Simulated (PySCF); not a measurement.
# PbSe2: the SCF solver's settings, part 2 of 2

PySCF 2.14.0; each run moves one setting of the base script, with the edits that it forces. The steps go on from the part before.

**5. Initial guess random**

Edit 3 changes initial guess: minao → random.

The input, input.py:

```python
from pyscf import gto, scf, mcscf

mol = gto.M(
    atom='Pb 0 0 0; Se 2.3728 0 0; Se -2.3728 0 0',
    basis='lanl2dz',
    ecp={'Pb': 'lanl2dz', 'Se': 'lanl2dz'},
    charge=0,
    spin=0,
    verbose=4,
)
mf = scf.RHF(mol)
mf.init_guess = 'random'
mf.kernel()
mc = mcscf.CASCI(mf, 6, 8)
mc.kernel()
mc.analyze()
mf.dip_moment()
print('orbital energies (hartree):', mf.mo_energy[..., max(0, mol.nelec[1]-3):mol.nelec[0]+3].round(4))
```

Run with:

```
$ OMP_NUM_THREADS=1 python input.py
```

The log of the run:

```text
[... 23 set-up lines left out, the same as in an earlier log ...]
initial guess = random
[... 13 set-up lines left out, the same as in an earlier log ...]
init E= 11.3306004454319
  HOMO = -0.00313453944641298  LUMO = 0.109304028871703  gap/eV = 3.05961
cycle= 1 E= -21.2729336681697  delta_E= -32.6  |g|= 0.82  |ddm|= 5.24
  HOMO = -0.401555198238466  LUMO = -0.0913497837507344  gap/eV = 8.44112
cycle= 2 E= -21.3839822775365  delta_E= -0.111  |g|= 0.148  |ddm|= 0.913
  HOMO = -0.337203693214398  LUMO = -0.0222499287717005  gap/eV = 8.57033
cycle= 3 E= -21.3929695296759  delta_E= -0.00899  |g|= 0.0515  |ddm|= 0.287
  HOMO = -0.345074488983413  LUMO = -0.019671342487087  gap/eV = 8.85467
cycle= 4 E= -21.3948786440324  delta_E= -0.00191  |g|= 0.0138  |ddm|= 0.0873
  HOMO = -0.34523895594983  LUMO = -0.0175100083477047  gap/eV = 8.91796
cycle= 5 E= -21.3950578579552  delta_E= -0.000179  |g|= 0.00214  |ddm|= 0.0396
  HOMO = -0.344879066765877  LUMO = -0.016696897329627  gap/eV = 8.93029
cycle= 6 E= -21.3950647331323  delta_E= -6.88e-06  |g|= 0.000412  |ddm|= 0.00776
  HOMO = -0.344941079273313  LUMO = -0.0167737745267883  gap/eV = 8.92989
cycle= 7 E= -21.3950649711256  delta_E= -2.38e-07  |g|= 3.45e-05  |ddm|= 0.00161
  HOMO = -0.344936212841507  LUMO = -0.0167705939933149  gap/eV = 8.92984
cycle= 8 E= -21.3950649724322  delta_E= -1.31e-09  |g|= 2.1e-06  |ddm|= 0.000134
  HOMO = -0.344936463017989  LUMO = -0.0167712650984672  gap/eV = 8.92983
cycle= 9 E= -21.3950649724357  delta_E= -3.43e-12  |g|= 1.93e-07  |ddm|= 6.26e-06
  HOMO = -0.34493645735819  LUMO = -0.0167712496745365  gap/eV = 8.92983
Extra cycle  E= -21.3950649724357  delta_E=    0  |g|= 5.3e-08  |ddm|= 4.49e-07
converged SCF energy = -21.3950649724357

******** <class 'pyscf.mcscf.casci.CASCI'> ********
CAS (4e+4e, 6o), ncore = 4, nvir = 14
natorb = False
canonicalization = True
sorting_mo_energy = False
******** <class 'pyscf.fci.direct_spin1.FCISolver'> ********
max. cycles = 200
conv_tol = 1e-08
davidson only = False
linear dependence = 1e-12
level shift = 0.001
max iter space = 12
nroots = 1
pspace_size = 400
spin = None
Density matrix diagonal elements [1.98911943 1.99782721 1.99712997 1.99091051 0.00449474 0.02051813]
CASCI converged
CASCI E = -21.4009930883329  E(CI) = -9.01215937106148  S^2 = 0.0000000
Natural occ [1.99899197 1.99823968 1.98980081 1.98946322 0.01900959 0.00449474]
Natural orbital (expansion on meta-Lowdin AOs) in CAS space
               #1        #2        #3        #4        #5
0 Pb 6s          0.00000   0.00000  -0.00000   0.00000  -0.00000
0 Pb 7s          0.00000   0.00000  -0.00000  -0.00000  -0.00000
0 Pb 6px         0.00000   0.00000  -0.00000  -0.00000  -0.00000
0 Pb 6py        -0.02509  -0.00000   0.00000   0.52201   0.75443
0 Pb 6pz         0.50093   0.00000   0.00000   0.02615   0.03779
0 Pb 7px        -0.00000  -0.00000  -0.00000   0.00000   0.00000
0 Pb 7py        -0.00873  -0.00000   0.00000   0.18418   0.35124
0 Pb 7pz         0.17439   0.00000   0.00000   0.00923   0.01759
1 Se 4s         -0.00000  -0.00000   0.00000   0.00000   0.00000
1 Se 5s         -0.00000  -0.00000   0.00000   0.00000  -0.00000
1 Se 4px        -0.00000   0.00000  -0.00000   0.00000  -0.00000
1 Se 4py        -0.02769  -0.03191   0.63716   0.54321  -0.35298
1 Se 4pz         0.55277   0.63716   0.03191   0.02721  -0.01768
1 Se 5px        -0.00000   0.00000  -0.00000   0.00000  -0.00000
1 Se 5py        -0.01148  -0.01526   0.30458   0.22465  -0.16698
1 Se 5pz         0.22918   0.30458   0.01526   0.01125  -0.00836
2 Se 4s          0.00000  -0.00000   0.00000  -0.00000  -0.00000
2 Se 5s          0.00000  -0.00000  -0.00000  -0.00000   0.00000
2 Se 4px        -0.00000  -0.00000   0.00000   0.00000   0.00000
2 Se 4py        -0.02769   0.03191  -0.63716   0.54321  -0.35298
2 Se 4pz         0.55277  -0.63716  -0.03191   0.02721  -0.01768
2 Se 5px        -0.00000  -0.00000   0.00000   0.00000  -0.00000
2 Se 5py        -0.01148   0.01526  -0.30458   0.22465  -0.16698
2 Se 5pz         0.22918  -0.30458  -0.01526   0.01125  -0.00836
               #6
0 Pb 6s          0.37217
0 Pb 7s          0.28545
0 Pb 6px        -0.00000
0 Pb 6py         0.00000
0 Pb 6pz         0.00000
0 Pb 7px        -0.00000
0 Pb 7py         0.00000
0 Pb 7pz         0.00000
1 Se 4s         -0.08759
1 Se 5s         -0.04413
1 Se 4px         0.56885
1 Se 4py         0.00000
1 Se 4pz        -0.00000
1 Se 5px         0.23831
1 Se 5py         0.00000
1 Se 5pz        -0.00000
2 Se 4s         -0.08759
2 Se 5s         -0.04413
2 Se 4px        -0.56885
2 Se 4py        -0.00000
2 Se 4pz        -0.00000
2 Se 5px        -0.23831
2 Se 5py        -0.00000
2 Se 5pz         0.00000
<mo_coeff-mcscf|mo_coeff-hf>  1      1        0.99992976
<mo_coeff-mcscf|mo_coeff-hf>  2      2        0.99998595
<mo_coeff-mcscf|mo_coeff-hf>  3      3        0.99992976
<mo_coeff-mcscf|mo_coeff-hf>  4      4        0.99998595
<mo_coeff-mcscf|mo_coeff-hf>  5      5        1.00000000
<mo_coeff-mcscf|mo_coeff-hf>  6      6        1.00000000
<mo_coeff-mcscf|mo_coeff-hf>  7      7        1.00000000
<mo_coeff-mcscf|mo_coeff-hf>  8      8        1.00000000
<mo_coeff-mcscf|mo_coeff-hf>  9      9        1.00000000
<mo_coeff-mcscf|mo_coeff-hf>  10     10       1.00000000
<mo_coeff-mcscf|mo_coeff-hf>  11     11       0.99998800
<mo_coeff-mcscf|mo_coeff-hf>  12     12       0.99999230
<mo_coeff-mcscf|mo_coeff-hf>  13     13       0.98643574
<mo_coeff-mcscf|mo_coeff-hf>  14     14       0.98644643
<mo_coeff-mcscf|mo_coeff-hf>  15     15       0.99999081
<mo_coeff-mcscf|mo_coeff-hf>  16     17       0.99367109
<mo_coeff-mcscf|mo_coeff-hf>  17     16       0.99367109
<mo_coeff-mcscf|mo_coeff-hf>  18     18       0.99998939
<mo_coeff-mcscf|mo_coeff-hf>  19     19       1.00000000
<mo_coeff-mcscf|mo_coeff-hf>  20     20       0.97038705
<mo_coeff-mcscf|mo_coeff-hf>  21     21       0.97038718
<mo_coeff-mcscf|mo_coeff-hf>  22     22       1.00000000
<mo_coeff-mcscf|mo_coeff-hf>  23     23       1.00000000
<mo_coeff-mcscf|mo_coeff-hf>  24     24       1.00000000
** Largest CI components **
  [alpha occ-orbitals] [beta occ-orbitals]            CI coefficient
  [0 1 2 3]            [0 1 2 3]                       0.993339543846
 ** Mulliken pop on meta-lowdin orthogonal AOs  **
 ** Mulliken pop  **
pop of  0 Pb 6s           1.38709
pop of  0 Pb 7s           0.20399
pop of  0 Pb 6px          1.12235
pop of  0 Pb 6py          0.55419
pop of  0 Pb 6pz          0.50300
pop of  0 Pb 7px          0.07593
pop of  0 Pb 7py          0.06999
pop of  0 Pb 7pz          0.06097
pop of  1 Se 4s           1.26705
pop of  1 Se 5s           0.53387
pop of  1 Se 4px          0.71237
pop of  1 Se 4py          1.40079
pop of  1 Se 4pz          1.42554
pop of  1 Se 5px          0.09427
pop of  1 Se 5py          0.28625
pop of  1 Se 5pz          0.29109
pop of  2 Se 4s           1.26705
pop of  2 Se 5s           0.53387
pop of  2 Se 4px          0.71237
pop of  2 Se 4py          1.40079
pop of  2 Se 4pz          1.42554
pop of  2 Se 5px          0.09427
pop of  2 Se 5py          0.28625
pop of  2 Se 5pz          0.29109
 ** Mulliken atomic charges  **
charge of    0Pb =      0.02249
charge of    1Se =     -0.01125
charge of    2Se =     -0.01125
Mulliken spin population analysis on meta-Lowdin AOs:
 ** Mulliken pop on meta-lowdin orthogonal AOs  **
 ** Mulliken pop  **
pop of  0 Pb 6s          -0.00000
pop of  0 Pb 7s          -0.00000
pop of  0 Pb 6px          0.00000
pop of  0 Pb 6py          0.00000
pop of  0 Pb 6pz          0.00000
pop of  0 Pb 7px          0.00000
pop of  0 Pb 7py          0.00000
pop of  0 Pb 7pz          0.00000
pop of  1 Se 4s          -0.00000
pop of  1 Se 5s           0.00000
pop of  1 Se 4px         -0.00000
pop of  1 Se 4py         -0.00000
pop of  1 Se 4pz          0.00000
pop of  1 Se 5px          0.00000
pop of  1 Se 5py         -0.00000
pop of  1 Se 5pz          0.00000
pop of  2 Se 4s           0.00000
pop of  2 Se 5s          -0.00000
pop of  2 Se 4px          0.00000
pop of  2 Se 4py          0.00000
pop of  2 Se 4pz         -0.00000
pop of  2 Se 5px         -0.00000
pop of  2 Se 5py          0.00000
pop of  2 Se 5pz         -0.00000
 ** Mulliken atomic charges  **
charge of    0Pb =      4.00000
charge of    1Se =      6.00000
charge of    2Se =      6.00000
spop of 0 Pb 6s        -0.00000
spop of 0 Pb 7s        -0.00000
spop of 0 Pb 6px        0.00000
spop of 0 Pb 6py        0.00000
spop of 0 Pb 6pz        0.00000
spop of 0 Pb 7px        0.00000
spop of 0 Pb 7py        0.00000
spop of 0 Pb 7pz        0.00000
spop of 1 Se 4s        -0.00000
spop of 1 Se 5s         0.00000
spop of 1 Se 4px       -0.00000
spop of 1 Se 4py       -0.00000
spop of 1 Se 4pz        0.00000
spop of 1 Se 5px        0.00000
spop of 1 Se 5py       -0.00000
spop of 1 Se 5pz        0.00000
spop of 2 Se 4s         0.00000
spop of 2 Se 5s        -0.00000
spop of 2 Se 4px        0.00000
spop of 2 Se 4py        0.00000
spop of 2 Se 4pz       -0.00000
spop of 2 Se 5px       -0.00000
spop of 2 Se 5py        0.00000
spop of 2 Se 5pz       -0.00000
Mulliken atomic spins:
spin of  0Pb =      0.00000
spin of  1Se =      0.00000
spin of  2Se =      0.00000
Dipole moment(X, Y, Z, Debye):  0.00000,  0.00000,  0.00000
orbital energies (hartree): [-0.391  -0.3449 -0.3449 -0.0168 -0.0099 -0.0099]
```

It took 1.5 s on 1 thread of Arm Neoverse N1, shared host.

Outcome: E(SCF) = -21.395065 Eh (no change), 9 cycles, E(CAS) − E(SCF) = -0.00593 Eh, μ = 0.00 D (of the SCF density).

Natural occupations of the active orbitals: 2.00, 2.00, 1.99, 1.99, 0.02, 0.00. All lie within 0.1 of a whole number.

**6. All runs together**

This closing draws on all 2 parts.

| run | E(SCF) (hartree) | from base (eV) | cycles | gap (eV) | SCF dipole (D) | after the SCF |
| --- | --- | --- | --- | --- | --- | --- |
| base | -21.395065 | 0 | 9 | 8.93 | 0.00 | CASCI correlation -0.161 eV |
| smearing width 0.005 hartree | -21.395065 | 0.0000 | 9 | n/a | 0.00 | n/a |
| initial guess hcore | -21.395065 | 0.0000 | 8 | 8.93 | 0.00 | CASCI correlation -0.161 eV |
| initial guess random | -21.395065 | 0.0000 | 9 | 8.93 | 0.00 | CASCI correlation -0.161 eV |

Wall time on 1 thread of Arm Neoverse N1, shared host, start-up included: base 1.7 s; smearing width 0.005 hartree 1.2 s; initial guess hcore 1.6 s; initial guess random 1.5 s.

Distance from each run's final energy (log10 hartree) by cycle:

| run | cycle 1 | cycle 2 | cycle 3 | cycle 5 | cycle 8 | cycle 12 |
| --- | --- | --- | --- | --- | --- | --- |
| base | -0.9 | -2.0 | -2.7 | -5.1 | < -11 | done |
| smearing width 0.005 hartree | -0.9 | -2.0 | -2.7 | -5.1 | < -11 | done |
| initial guess hcore | -0.7 | -1.3 | -3.5 | -6.0 | < -11 | done |
| initial guess random | -0.9 | -2.0 | -2.7 | -5.1 | < -11 | done |

In words: No change of the SCF energy comes from smearing width 0.005 hartree or initial guess hcore or initial guess random. PySCF falls back to minao for a guess that it doesn't know or can't read, so that run repeats the base. With smearing width 0.005 hartree, initial guess hcore, initial guess random the path hardly changes: 8 to 9 cycles against 9.
